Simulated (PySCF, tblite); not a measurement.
# C8H5OS2−: changes of charge, part 2 of 4

tblite 0.8.0 and PySCF 2.14.0. Atoms count from 0. The steps go on from the part before.

## Step 8: Harmonic vibrations with GFN2-xTB

What the job is given:

```
{"job": {"kind": "ir", "xc": "GFN2-xTB", "basis": "xTB"}, "charge": 0, "multiplicity": 2}
S     -3.797117     0.670833     2.029368
C     -2.709973     0.243484     0.840212
C     -2.927877    -0.261429    -0.450876
C     -1.679683    -0.443935    -1.021084
C     -0.742331    -0.047479    -0.066222
C      0.671720    -0.023315    -0.120013
C      1.551646     0.382117     0.863065
C      2.891163     0.269652     0.470126
C      3.031577    -0.214013    -0.797896
S      1.524773    -0.545932    -1.545223
O     -1.374473     0.364792     1.053192
H     -3.889676    -0.454834    -0.879497
H     -1.450563    -0.815131    -1.999848
H      1.220758     0.742080     1.819650
H      3.723068     0.533850     1.097473
H      3.937967    -0.394967    -1.340714
```

Standard output:

```text
mode    cm-1     km/mol
  1      55.7      2.62
  2      90.8      0.63
  3      90.9      1.69
  4     189.5      0.45
  5     227.9      0.81
  6     283.3      0.36
  7     328.7      0.98
  8     421.5      1.41
  9     445.0      0.02
 10     532.1      2.31
 11     534.4      0.00
 12     603.8      3.80
 13     631.1      2.34
 14     635.1      2.84
 15     728.3     16.37
 16     735.3     18.96
 17     804.1     18.67
 18     810.1     11.19
 19     838.0      0.52
 20     844.2     23.83
 21     853.4      0.85
 22     859.5     29.27
 23     931.4      4.04
 24    1016.6     27.59
 25    1032.5     28.04
 26    1075.1      2.64
 27    1085.0      2.59
 28    1126.4     13.11
 29    1143.0      8.33
 30    1178.3      1.05
 31    1259.8     58.21
 32    1308.9      5.79
 33    1354.9     22.74
 34    1391.9     53.86
 35    1421.5     27.46
 36    1464.6     50.31
 37    1534.0     26.58
 38    3135.8     12.57
 39    3149.9      3.50
 40    3166.5      1.17
 41    3175.7      5.19
 42    3192.8      0.87
ZPE 273.270  H(298)-E 300.397  G(298)-E 179.090 kJ/mol  S 406.87 J/(mol K)
```

Which atoms move in the most intense modes:

```
cm⁻¹  km/mol                                atoms
 860    29.3                     C8 30 %, C3 13 %
1017    27.6           O10 31 %, C5 21 %, C3 11 %
1032    28.0                   H11 48 %, H12 28 %
1260    58.2  C4 38 %, C1 14 %, O10 12 %, C2 12 %
1392    53.9   C6 21 %, C3 20 %, C2 17 %, C7 17 %
1422    27.5   C3 28 %, C7 20 %, C2 16 %, C6 14 %
1465    50.3   C4 25 %, C7 20 %, C8 17 %, C3 11 %
1534    26.6   C5 33 %, C4 26 %, C7 12 %, C6 11 %
```

## Step 9: Relaxing the molecule at PBE0-D3(BJ)/def2-SVP

This step treats C₈H₅OS₂ radical, labelled `S=C1[CH]C=C(c2cccs2)O1` (the label fixes atoms and charge, not where charge and spin sit).

Settings changed since step 8:

```diff
@@ -1,2 +1,2 @@
-{"job": {"kind": "ir", "xc": "GFN2-xTB", "basis": "xTB"}, "charge": 0, "multiplicity": 2}
+{"job": {"xc": "PBE0", "basis": "def2-SVP", "d3": "d3bj", "grid": 1, "kind": "geom"}, "charge": 0, "multiplicity": 2}
 S     -3.797117     0.670833     2.029368
```

Standard output:

```text
step   0  E = -1178.20484650  max force = 0.021630
step   1  E = -1178.20725167  max force = 0.004798
step   2  E = -1178.20730646  max force = 0.000393
step   3  E = -1178.20730735  max force = 0.000301
optimisation converged
```

It took 3.8 min on 1 thread of Intel Xeon at 2.70GHz, shared host; peak memory 0.88 GiB.

Along the way:

```
step  energy from step 0 (eV)  largest force component (eV/Å)
   0                   0.0000                          1.1123
   1                  -0.0654                          0.2467
   2                  -0.0669                          0.0202
   3                  -0.0670                          0.0155
```

Distances of close pairs at the start and the end, largest changes first:

```
  bond  before (Å)  after (Å)  change (Å)
C1–O10       1.358      1.379      +0.021
C8–H15       1.072      1.089      +0.017
C3–H12       1.072      1.088      +0.017
C2–H11       1.071      1.087      +0.017
 S0–C1       1.667      1.651      -0.016
C6–H13       1.074      1.090      +0.016
C7–H14       1.075      1.090      +0.015
 C1–C2       1.403      1.417      +0.013
```

The next job starts from the end point, and lists it.

```
                         at the end point                value
  point group (found at 0.08 Å tolerance)                   Cs
rotational constants (GHz, main isotopes)  2.632, 0.432, 0.371
                        dipole moment (D)                 4.48
                                     ⟨S²⟩                0.785
```

## Step 10: Single point (C8H5OS2−): wB97X-D3(BJ)/ma-def2-SVP

Geometry: PBE0-D3(BJ)/def2-SVP, that of another charge or spin state.

What the job is given:

```
{"job": {"kind": "sp", "xc": "wB97X", "basis": "ma-def2-SVP", "d3": "d3bj", "grid": 2}, "charge": -1, "multiplicity": 1}
S     -3.751449     0.739613     2.047408
C     -2.714042     0.277275     0.849770
C     -2.944746    -0.250272    -0.444457
C     -1.707707    -0.458790    -1.044536
C     -0.748835    -0.058094    -0.111423
C      0.677286    -0.038297    -0.147480
C      1.535654     0.374970     0.859888
C      2.896086     0.263241     0.493080
C      3.061673    -0.229695    -0.779238
S      1.563789    -0.562384    -1.544139
O     -1.348471     0.378193     1.009162
H     -3.933970    -0.441242    -0.853049
H     -1.501225    -0.852471    -2.037959
H      1.169605     0.740125     1.819315
H      3.729647     0.535567     1.141066
H      3.993353    -0.414885    -1.312113
```

Standard output:

```text
coarse grid: 16128 points
cycle   1  E = -1178.9211040550  dE =  2.734e+00  |g| = 5.952e-01  |ddm| = 1.335e+01
cycle   2  E = -1178.9814350903  dE = -6.033e-02  |g| = 4.995e-01  |ddm| = 9.404e+00
cycle   3  E = -1179.0331332042  dE = -5.170e-02  |g| = 8.396e-02  |ddm| = 2.883e+00
cycle   4  E = -1179.0348690307  dE = -1.736e-03  |g| = 3.987e-02  |ddm| = 1.012e+00
cycle   5  E = -1179.0353223712  dE = -4.533e-04  |g| = 1.224e-02  |ddm| = 4.409e-01
cycle   6  E = -1179.0353810565  dE = -5.869e-05  |g| = 4.516e-03  |ddm| = 1.456e-01
cycle   7  E = -1179.0353951168  dE = -1.406e-05  |g| = 1.837e-03  |ddm| = 4.972e-02
cycle   8  E = -1179.0353990054  dE = -3.889e-06  |g| = 1.094e-03  |ddm| = 2.875e-02
final grid: 151224 points
cycle   9  E = -1179.1682865284  dE = -2.332e-05  |g| = 6.445e-03  |ddm| = 2.994e-01
cycle  10  E = -1179.1682850091  dE =  1.519e-06  |g| = 7.373e-03  |ddm| = 3.788e-02
cycle  11  E = -1179.1682950355  dE = -1.003e-05  |g| = 6.096e-04  |ddm| = 3.698e-02
cycle  12  E = -1179.1682951473  dE = -1.118e-07  |g| = 2.266e-04  |ddm| = 4.873e-03
cycle  13  E = -1179.1682951888  dE = -4.146e-08  |g| = 9.862e-05  |ddm| = 3.856e-03
cycle  14  E = -1179.1682951979  dE = -9.118e-09  |g| = 5.276e-05  |ddm| = 1.736e-03
converged SCF energy = -1179.1682951979
```

Run time: 51 s. Hardware: 1 thread of Intel Xeon at 2.70GHz, shared host; peak memory 0.91 GiB.

## Step 11: Single point (C8H5OS2 radical, S=C1[CH]C=C(c2cccs2)O1): wB97X-D3(BJ)/ma-def2-SVP

Geometry: PBE0-D3(BJ)/def2-SVP.

Settings changed since step 10:

```diff
@@ -1,2 +1,2 @@
-{"job": {"kind": "sp", "xc": "wB97X", "basis": "ma-def2-SVP", "d3": "d3bj", "grid": 2}, "charge": -1, "multiplicity": 1}
+{"job": {"kind": "sp", "xc": "wB97X", "basis": "ma-def2-SVP", "d3": "d3bj", "grid": 2}, "charge": 0, "multiplicity": 2}
 S     -3.751449     0.739613     2.047408
```

Standard output:

```text
final grid: 151224 points
cycle   1  E = -1179.0774988030  dE = -2.213e-02  |g| = 1.168e-01  |ddm| = 3.014e+00
cycle   2  E = -1179.0813885763  dE = -3.890e-03  |g| = 9.621e-02  |ddm| = 7.769e-01
cycle   3  E = -1179.0865951991  dE = -5.207e-03  |g| = 2.238e-02  |ddm| = 4.441e-01
cycle   4  E = -1179.0870924472  dE = -4.972e-04  |g| = 9.636e-03  |ddm| = 1.045e-01
cycle   5  E = -1179.0874724666  dE = -3.800e-04  |g| = 6.457e-03  |ddm| = 1.165e-01
cycle   6  E = -1179.0875620491  dE = -8.958e-05  |g| = 2.909e-03  |ddm| = 3.353e-02
cycle   7  E = -1179.0875989652  dE = -3.692e-05  |g| = 1.648e-03  |ddm| = 3.320e-02
cycle   8  E = -1179.0876095416  dE = -1.058e-05  |g| = 8.482e-04  |ddm| = 1.744e-02
cycle   9  E = -1179.0876135834  dE = -4.042e-06  |g| = 5.119e-04  |ddm| = 7.560e-03
cycle  10  E = -1179.0876146543  dE = -1.071e-06  |g| = 3.648e-04  |ddm| = 4.309e-03
cycle  11  E = -1179.0876153256  dE = -6.713e-07  |g| = 2.279e-04  |ddm| = 4.405e-03
cycle  12  E = -1179.0876156129  dE = -2.873e-07  |g| = 1.472e-04  |ddm| = 1.771e-03
cycle  13  E = -1179.0876157885  dE = -1.756e-07  |g| = 6.467e-05  |ddm| = 1.785e-03
cycle  14  E = -1179.0876158127  dE = -2.423e-08  |g| = 2.990e-05  |ddm| = 1.445e-03
cycle  15  E = -1179.0876158159  dE = -3.188e-09  |g| = 1.719e-05  |ddm| = 3.836e-04
converged SCF energy = -1179.0876158159
```

Wall time 1.7 min (1 thread of Intel Xeon at 2.70GHz, shared host); peak memory 0.84 GiB.

## Step 12: Single point (C₈H₅OS₂−): wB97X-D3(BJ)/ma-def2-SVP in acetonitrile

Geometry: PBE0-D3(BJ)/def2-SVP.

What the job is given:

```
{"job": {"kind": "sp", "xc": "wB97X", "basis": "ma-def2-SVP", "d3": "d3bj", "grid": 2, "solvent": "acetonitrile"}, "charge": -1, "multiplicity": 1}
S     -3.773588     0.700165     2.104998
C     -2.734918     0.251580     0.863283
C     -2.960162    -0.255718    -0.429922
C     -1.710528    -0.452110    -1.040770
C     -0.749271    -0.066804    -0.122815
C      0.672968    -0.035291    -0.149864
C      1.545611     0.370952     0.853897
C      2.909699     0.268434     0.480811
C      3.097552    -0.209024    -0.790929
S      1.577681    -0.541580    -1.556317
O     -1.369747     0.354773     1.017639
H     -3.947216    -0.446745    -0.843357
H     -1.507965    -0.832842    -2.042312
H      1.178403     0.725140     1.816499
H      3.738142     0.541654     1.138717
H      4.029516    -0.384700    -1.325024
```

Standard output:

```text
final grid: 151224 points
cycle   1  E = -1179.2580444473  dE = -5.592e-03  |g| = 4.454e-02  |ddm| = 4.884e+00
cycle   2  E = -1179.2590936335  dE = -1.049e-03  |g| = 2.978e-02  |ddm| = 9.653e-01
cycle   3  E = -1179.2594957301  dE = -4.021e-04  |g| = 1.295e-02  |ddm| = 2.002e-01
cycle   4  E = -1179.2597114567  dE = -2.157e-04  |g| = 6.092e-03  |ddm| = 2.066e-01
cycle   5  E = -1179.2597702270  dE = -5.877e-05  |g| = 2.772e-03  |ddm| = 7.363e-02
cycle   6  E = -1179.2597814516  dE = -1.122e-05  |g| = 1.705e-03  |ddm| = 2.961e-02
cycle   7  E = -1179.2597840509  dE = -2.599e-06  |g| = 2.945e-04  |ddm| = 2.295e-02
cycle   8  E = -1179.2597841320  dE = -8.109e-08  |g| = 1.315e-04  |ddm| = 4.045e-03
cycle   9  E = -1179.2597841424  dE = -1.039e-08  |g| = 4.612e-05  |ddm| = 2.177e-03
cycle  10  E = -1179.2597841441  dE = -1.707e-09  |g| = 2.307e-05  |ddm| = 9.747e-04
converged SCF energy = -1179.2597841441
```

Run time: 47 s. Hardware: 1 thread of Intel Xeon at 2.70GHz, shared host; peak memory 0.96 GiB.

## Step 13: Single point (C8H5OS2 radical, S=C1[CH]C=C(c2cccs2)O1): wB97X-D3(BJ)/ma-def2-SVP in acetonitrile

Geometry: PBE0-D3(BJ)/def2-SVP.

What the job is given:

```
{"job": {"kind": "sp", "xc": "wB97X", "basis": "ma-def2-SVP", "d3": "d3bj", "grid": 2, "solvent": "acetonitrile"}, "charge": 0, "multiplicity": 2}
S     -3.751449     0.739613     2.047408
C     -2.714042     0.277275     0.849770
C     -2.944746    -0.250272    -0.444457
C     -1.707707    -0.458790    -1.044536
C     -0.748835    -0.058094    -0.111423
C      0.677286    -0.038297    -0.147480
C      1.535654     0.374970     0.859888
C      2.896086     0.263241     0.493080
C      3.061673    -0.229695    -0.779238
S      1.563789    -0.562384    -1.544139
O     -1.348471     0.378193     1.009162
H     -3.933970    -0.441242    -0.853049
H     -1.501225    -0.852471    -2.037959
H      1.169605     0.740125     1.819315
H      3.729647     0.535567     1.141066
H      3.993353    -0.414885    -1.312113
```

Standard output:

```text
final grid: 151224 points
cycle   1  E = -1179.0981769133  dE = -1.651e-03  |g| = 1.667e-02  |ddm| = 9.581e-01
cycle   2  E = -1179.0985431175  dE = -3.662e-04  |g| = 1.130e-02  |ddm| = 2.712e-01
cycle   3  E = -1179.0986892916  dE = -1.462e-04  |g| = 6.202e-03  |ddm| = 6.631e-02
cycle   4  E = -1179.0988286211  dE = -1.393e-04  |g| = 4.009e-03  |ddm| = 8.304e-02
cycle   5  E = -1179.0988944682  dE = -6.585e-05  |g| = 2.416e-03  |ddm| = 3.756e-02
cycle   6  E = -1179.0989413241  dE = -4.686e-05  |g| = 1.267e-03  |ddm| = 3.429e-02
cycle   7  E = -1179.0989511423  dE = -9.818e-06  |g| = 4.833e-04  |ddm| = 1.836e-02
cycle   8  E = -1179.0989523371  dE = -1.195e-06  |g| = 2.894e-04  |ddm| = 7.396e-03
cycle   9  E = -1179.0989526735  dE = -3.364e-07  |g| = 1.540e-04  |ddm| = 3.156e-03
cycle  10  E = -1179.0989528025  dE = -1.290e-07  |g| = 9.911e-05  |ddm| = 1.391e-03
cycle  11  E = -1179.0989528521  dE = -4.959e-08  |g| = 7.329e-05  |ddm| = 8.790e-04
cycle  12  E = -1179.0989528872  dE = -3.513e-08  |g| = 4.104e-05  |ddm| = 7.865e-04
cycle  13  E = -1179.0989528985  dE = -1.121e-08  |g| = 2.150e-05  |ddm| = 4.361e-04
cycle  14  E = -1179.0989529009  dE = -2.407e-09  |g| = 1.307e-05  |ddm| = 3.054e-04
converged SCF energy = -1179.0989529009
```

Wall time 1.9 min (1 thread of Intel Xeon at 2.70GHz, shared host); peak memory 0.96 GiB.

## Step 14: Changes of charge: wB97X-D3(BJ)/ma-def2-SVP

This step combines the energies above: geometries from PBE0-D3(BJ)/def2-SVP, zero-point and thermal terms from GFN2-xTB.

What the job is given:

```
{"job": {"kind": "rx", "dirs": [1], "geom": {"xc": "PBE0", "basis": "def2-SVP", "d3": "d3bj", "grid": 1}, "level": {"xc": "wB97X", "basis": "ma-def2-SVP", "d3": "d3bj", "solvents": ["acetonitrile"]}}, "charge": -1, "multiplicity": 1}
S     -3.773588     0.700165     2.104998
C     -2.734918     0.251580     0.863283
C     -2.960162    -0.255718    -0.429922
C     -1.710528    -0.452110    -1.040770
C     -0.749271    -0.066804    -0.122815
C      0.672968    -0.035291    -0.149864
C      1.545611     0.370952     0.853897
C      2.909699     0.268434     0.480811
C      3.097552    -0.209024    -0.790929
S      1.577681    -0.541580    -1.556317
O     -1.369747     0.354773     1.017639
H     -3.947216    -0.446745    -0.843357
H     -1.507965    -0.832842    -2.042312
H      1.178403     0.725140     1.816499
H      3.738142     0.541654     1.138717
H      4.029516    -0.384700    -1.325024
```

Output (the driver's rows laid out field by field):

```text
ionisation and electron attachment, wB97X-D3(BJ)/ma-def2-SVP // PBE0-D3(BJ)/def2-SVP

row 1
  change                  oxidation
  charge                  0
  multiplicity            2
  vertical_ev             2.326
  vertical_s2             0.819
  formula                 C8H5OS2
  smiles                  S=C1[CH]C=C(c2cccs2)O1
  kept                    yes
  pieces                  1
  point_group             Cs
  adiabatic_electronic_ev 2.2842
  adiabatic_ev            2.2982
  free_energy_ev          2.2806
  s2                      0.817
  bonds_moved             0 1 1.68 1.651; 4 10 1.365 1.344; 8 9 1.734 1.714; 2 3 1.405 1.391
  spin_on                 0 S 0.539; 2 C 0.285; 4 C 0.284; 6 C 0.147
  charge_moved            0 S 0.44; 2 C 0.135; 4 C 0.131; 6 C 0.082
  vertical_back_ev        2.1954
  relaxation_parent_ev    0.0888
  relaxation_ion_ev       0.0418
  reorganisation_ev       0.1306
  solution                solvent acetonitrile, absolute_potential_v 4.3729, solvation_parent_kj -231.64, solvation_ion_kj -29.77
```

Wall time 15 min (1 thread of Intel Xeon at 2.70GHz, shared host); peak memory 0.96 GiB.

Energy taken up on oxidation, or given off on reduction (eV; adiabatic with zero-point energy):

```
                    change                 product  vertical  adiabatic  free energy  reorganisation  ⟨S²⟩
oxidation (multiplicity 2)  S=C1[CH]C=C(c2cccs2)O1      2.33       2.30         2.28            0.13  0.82
```

On oxidation to multiplicity 2 charge changes most on S0 (+0.44 e), C2 (+0.14 e), C4 (+0.13 e); the spin sits on S0 (0.54), C2 (0.28), C4 (0.28); the bond S0–C1 goes from 1.680 to 1.651 Å; the absolute potential is 4.37 V in acetonitrile.

## Step 15: Single point (C₈H₅OS₂−): wB97X-D3(BJ)/6-31+G*

Geometry: PBE0-D3(BJ)/def2-SVP.

Settings changed since step 14:

```diff
@@ -1,2 +1,2 @@
-{"job": {"kind": "rx", "dirs": [1], "geom": {"xc": "PBE0", "basis": "def2-SVP", "d3": "d3bj", "grid": 1}, "level": {"xc": "wB97X", "basis": "ma-def2-SVP", "d3": "d3bj", "solvents": ["acetonitrile"]}}, "charge": -1, "multiplicity": 1}
+{"job": {"kind": "sp", "xc": "wB97X", "basis": "6-31+G*", "d3": "d3bj", "grid": 1, "scf": {"diis_space": 4}}, "charge": -1, "multiplicity": 1}
 S     -3.773588     0.700165     2.104998
```

Standard output:

```text
final grid: 71616 points
cycle   1  E = -1179.5267502670  dE =  2.737e+00  |g| = 6.098e-01  |ddm| = 4.223e+01
cycle   2  E = -1179.5882844897  dE = -6.153e-02  |g| = 5.247e-01  |ddm| = 5.790e+00
cycle   3  E = -1179.6459107049  dE = -5.763e-02  |g| = 8.874e-02  |ddm| = 2.674e+00
cycle   4  E = -1179.6477911622  dE = -1.880e-03  |g| = 4.202e-02  |ddm| = 7.852e-01
cycle   5  E = -1179.6482977817  dE = -5.066e-04  |g| = 1.268e-02  |ddm| = 1.950e-01
cycle   6  E = -1179.6483554157  dE = -5.763e-05  |g| = 5.703e-03  |ddm| = 1.796e-01
cycle   7  E = -1179.6483724488  dE = -1.703e-05  |g| = 2.353e-03  |ddm| = 6.091e-02
cycle   8  E = -1179.6483758110  dE = -3.362e-06  |g| = 1.722e-03  |ddm| = 3.077e-02
cycle   9  E = -1179.6483774383  dE = -1.627e-06  |g| = 8.124e-04  |ddm| = 2.262e-02
cycle  10  E = -1179.6483777326  dE = -2.943e-07  |g| = 5.509e-04  |ddm| = 1.024e-02
cycle  11  E = -1179.6483778907  dE = -1.581e-07  |g| = 2.717e-04  |ddm| = 3.797e-03
cycle  12  E = -1179.6483779274  dE = -3.668e-08  |g| = 1.505e-04  |ddm| = 3.097e-03
cycle  13  E = -1179.6483779436  dE = -1.622e-08  |g| = 9.397e-05  |ddm| = 1.665e-03
cycle  14  E = -1179.6483779456  dE = -2.003e-09  |g| = 5.809e-05  |ddm| = 4.029e-04
converged SCF energy = -1179.6483779456
```

It took 39 s on 1 thread of Intel Xeon at 2.70GHz, shared host; peak memory 0.84 GiB.

(Part 2 of 4 ends here.)
